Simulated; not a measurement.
Input of a run:

The input input.yaml:

```yaml
crystal:
  lattice:
    - [7.58666, -1.70971, -1.17576]
    - [7.58666, 1.70971, -1.17576]
    - [-2.02446, 0.0, 13.05155]
  atoms:
    - { symbol: Hf, position: [0.94514, 0.94514, 0.06144] }
    - { symbol: Hf, position: [0.60628, 0.60628, 0.28309] }
    - { symbol: Pd, position: [0.1792, 0.1792, 0.50964] }
    - { symbol: Pd, position: [0.32286, 0.32286, 0.74307] }
    - { symbol: Se, position: [0.92232, 0.92232, 0.84566] }
    - { symbol: Se, position: [0.78991, 0.78991, 0.588] }
    - { symbol: Br, position: [0.58645, 0.58645, 0.0452] }
    - { symbol: Br, position: [0.24604, 0.24604, 0.28651] }
    - { symbol: O, position: [0.59701, 0.59701, 0.42127] }
    - { symbol: O, position: [0.38554, 0.38554, 0.07302] }
    - { symbol: O, position: [0.03094, 0.03094, 0.22169] }
hamiltonian:
  xc: r2scan
  pseudopotentials: { kind: paw }
kpoints:
  mp_grid: { grid: [6, 6, 2] }
scf:
  occupations: { method: fermi_dirac, width: 0.05 }
output:
  forces: true
  stress: true
  eigenvalues: true
relax:
  f_tol: 0.01
  max_steps: 40
  cell: { stress_tol: 0.05 }
```

Potentials or basis: built-in PAW.

Launch:

```console
$ dft run input.yaml --threads 8 --pin off --max-ram 20480MiB --backend cpu --events-out ev --progress --plain --runs-dir out
```

(1) Predict the band gap on the k mesh.

(2) Estimate the relaxed cell.

(3) Estimate the relaxed volume.

## Answers

(1) 0.85 eV, indirect (least direct gap 0.86 eV).

(2) a = 6.526 Å, b = 6.526 Å, c = 13.499 Å, α = 106.76°, β = 106.76°, γ = 30.26°.

(3) 25.13 Å³/atom.

Caveat: the volume moved by over 15 %; the plane-wave basis is chosen anew once the cell has moved, so the energies of steps on either side of that aren't comparable; spin-orbit coupling is left out, which moves the levels of the heavy elements; the PAW data sets come from PBE, with cores solved anew for the run's functional, which leaves a small shift of forces and pressure.

Run time: a run of the r2SCAN cell relaxation behind this (11 atoms in its input) took 7.2 min on 8 threads of AMD EPYC 7B13 (Zen 3), with a peak memory of 2.8 GiB. The host was shared with other jobs. The program was a development build.
